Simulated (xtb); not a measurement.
# GFN1-xTB run of BSiH5SO2 (SMILES OB(S)O[SiH3])

Aim: a geometry optimisation of BSiH5SO2. 

The calculation is run with xtb 6.7.1.

6 further runs of the same task are left out: 6 set aside as unsound or not needed.

## (1) The structure to begin with

BSiH5SO2 has 10 atoms, charge 0, and is taken as a singlet. SMILES: `OB(S)O[SiH3]`. All atoms were displaced at random from a relaxed shape. The run starts from this shape.

Bond lengths: O1–B2 1.410 Å, B2–S3 1.714 Å, B2–O4 1.335 Å, O4–Si5 1.773 Å, O1–H6 1.003 Å, S3–H7 1.357 Å, Si5–H8 1.410 Å, Si5–H9 1.421 Å, Si5–H10 1.395 Å. Some angles: O1–B2–S3 123.9°, O1–B2–O4 114.6°, S3–B2–O4 121.5°, B2–O4–Si5 147.4°, B2–O1–H6 110.5°, B2–S3–H7 95.4°, O4–Si5–H8 108.4°, O4–Si5–H9 103.6°, O4–Si5–H10 97.8°, H8–Si5–H9 111.1°.

## (2) A structure relaxation at GFN1-xTB

Input file xtb.inp:

```
$chrg 0
$spin 0
$end
```

Input file input.xyz:

```xyz
10

O     -1.31698000     0.31122000    -1.32420000
B      0.02975000    -0.03455000    -1.08879000
S      1.15059000    -0.41669000    -2.32835000
O      0.37366000    -0.08086000     0.19997000
Si    -0.12597000     0.13057000     1.88764000
H     -1.52411000     0.26965000    -2.30425000
H      2.19707000    -0.63142000    -1.49167000
H     -0.96722000     1.25972000     1.96410000
H     -0.84392000    -1.06179000     2.17441000
H      1.14466000     0.28810000     2.44252000
```

Started as:

```console
$ xtb input.xyz -I xtb.inp --gfn1 --opt normal > input.out
```

Log:

```text
* xtb version 6.7.1
[...]
[WARNING] Please study the warnings concerning your input carefully
-1- prog_main_parseArguments: The use of '--gfn1' is discouraged, please use '--gfn 1' next time
########################################################################
[...]
          :  # basis functions                  42          :
[...]
          :  # electrons                        30          :
[...]
          :  Hamiltonian                  GFN1-xTB          :
[...]
          :  net charge                          0          :
          :  unpaired electrons                  0          :
[...]
   *** convergence criteria satisfied after 12 iterations ***
[...]
   *** GEOMETRY OPTIMIZATION CONVERGED AFTER 13 ITERATIONS ***
[...]
   *** convergence criteria satisfied after 3 iterations ***
[...]
         ::                     SUMMARY                     ::
         :::::::::::::::::::::::::::::::::::::::::::::::::::::
         :: total energy             -19.282415648546 Eh    ::
         :: gradient norm              0.000439359709 Eh/a0 ::
         :: HOMO-LUMO gap              6.218762390749 eV    ::
         ::.................................................::
         :: SCC energy               -19.408870750514 Eh    ::
         :: -> electrostatic           0.076659121922 Eh    ::
         :: repulsion energy           0.129810895382 Eh    ::
         :: dispersion energy         -0.003355793415 Eh    ::
         :: halogen bond corr.         0.000000000000 Eh    ::
         :: add. restraining           0.000000000000 Eh    ::
         :: total charge              -0.000000000000 e     ::
         :::::::::::::::::::::::::::::::::::::::::::::::::::::
[...]
        15        2.0000           -0.4208015             -11.4506 (HOMO)
        16                         -0.1922662              -5.2318 (LUMO)
[...]
     #   Z sym  total        # sym  WBO       # sym  WBO       # sym  WBO
 ---------------------------------------------------------------------------
     1   8 O    2.089 --     2 B    1.130     6 H    0.864
     2   5 B    3.279 --     1 O    1.130     3 S    1.116     4 O    0.981
     3  16 S    2.189 --     2 B    1.116     7 H    0.967
     4   8 O    2.461 --     5 Si   1.397     2 B    0.981
     5  14 Si   4.298 --     4 O    1.397     8 H    0.945    10 H    0.945
                             9 H    0.945
     6   1 H    0.885 --     1 O    0.864
     7   1 H    0.987 --     3 S    0.967
     8   1 H    0.991 --     5 Si   0.945
     9   1 H    0.990 --     5 Si   0.945
    10   1 H    0.990 --     5 Si   0.945
 ---------------------------------------------------------------------------
[...]
          | TOTAL ENERGY              -19.282415648546 Eh   |
          | GRADIENT NORM               0.000439359709 Eh/α |
          | HOMO-LUMO GAP               6.218762390749 eV   |
           -------------------------------------------------
[...]
```

Standard error:

```text
normal termination of xtb
```

It also wrote xtbopt.xyz:

```text
10
 energy: -19.282415648546 gnorm: 0.000439359709 xtb: 6.7.1
O           -1.37389597600406        0.30317920187206       -1.73967432251024
B           -0.18372100714019        0.00927656846974       -1.14908950346262
S            1.25505616718924       -0.40349768364793       -2.13724382449109
O           -0.11790115902851        0.03774089330489        0.23582672705907
Si          -0.05396056201435        0.09070497674714        1.84993856920835
H           -1.39498914653274        0.27758208011755       -2.69718658256691
H            2.08269244348763       -0.58754172964660       -1.12647436346896
H           -0.81432351352314        1.23615845884491        2.30281027972161
H           -0.61800211069464       -1.14466966398159        2.35122713489337
H            1.33657486426076        0.21501689791983        2.24124588561740
```

Wall time 0.59 s (1 thread of Intel Xeon at 2.50GHz (Skylake/Cascade Lake), shared host).

The path in brief:

```
step  energy from the first frame kept (eV)
   0                                 0.0000
   1                                -0.3941
   2                                -0.5607
   3                                -0.5856
   4                                -0.6107
   5                                -0.6367
   6                                -0.6582
   7                                -0.6745
   8                                -0.6825
   9                                -0.6846
  10                                -0.6851
  11                                -0.6853
  12                                -0.6854
```

After the run. Bond lengths: O1–B2 1.361 Å, B2–S3 1.794 Å, B2–O4 1.387 Å, O4–Si5 1.616 Å, O1–H6 0.958 Å, S3–H7 1.319 Å, Si5–H8 1.448 Å, Si5–H9 1.448 Å, Si5–H10 1.450 Å. Some angles: O1–B2–S3 120.8°, O1–B2–O4 118.1°, S3–B2–O4 121.1°, B2–O4–Si5 179.2°, B2–O1–H6 116.6°, B2–S3–H7 96.5°, O4–Si5–H8 108.5°, O4–Si5–H9 107.6°, O4–Si5–H10 108.1°, H8–Si5–H9 111.2°.

## (3) Outcome

At GFN1-xTB:

```
               quantity         value
total energy at the end  -19.28242 Eh
          dipole moment        1.87 D
            HOMO energy     -11.45 eV
            LUMO energy      -5.23 eV
          HOMO–LUMO gap       6.22 eV
      dispersion energy  -8.81 kJ/mol
```

In words: At the final geometry: Bond lengths: O1–B2 1.361 Å, B2–S3 1.794 Å, B2–O4 1.387 Å, O4–Si5 1.616 Å, O1–H6 0.958 Å, S3–H7 1.319 Å, Si5–H8 1.448 Å, Si5–H9 1.448 Å, Si5–H10 1.450 Å. Some angles: O1–B2–S3 120.8°, O1–B2–O4 118.1°, S3–B2–O4 121.1°, B2–O4–Si5 179.2°, B2–O1–H6 116.6°, B2–S3–H7 96.5°, O4–Si5–H8 108.5°, O4–Si5–H9 107.6°, O4–Si5–H10 108.1°, H8–Si5–H9 111.2°. The optimisation took 13 steps and changed the energy by -0.685 eV.
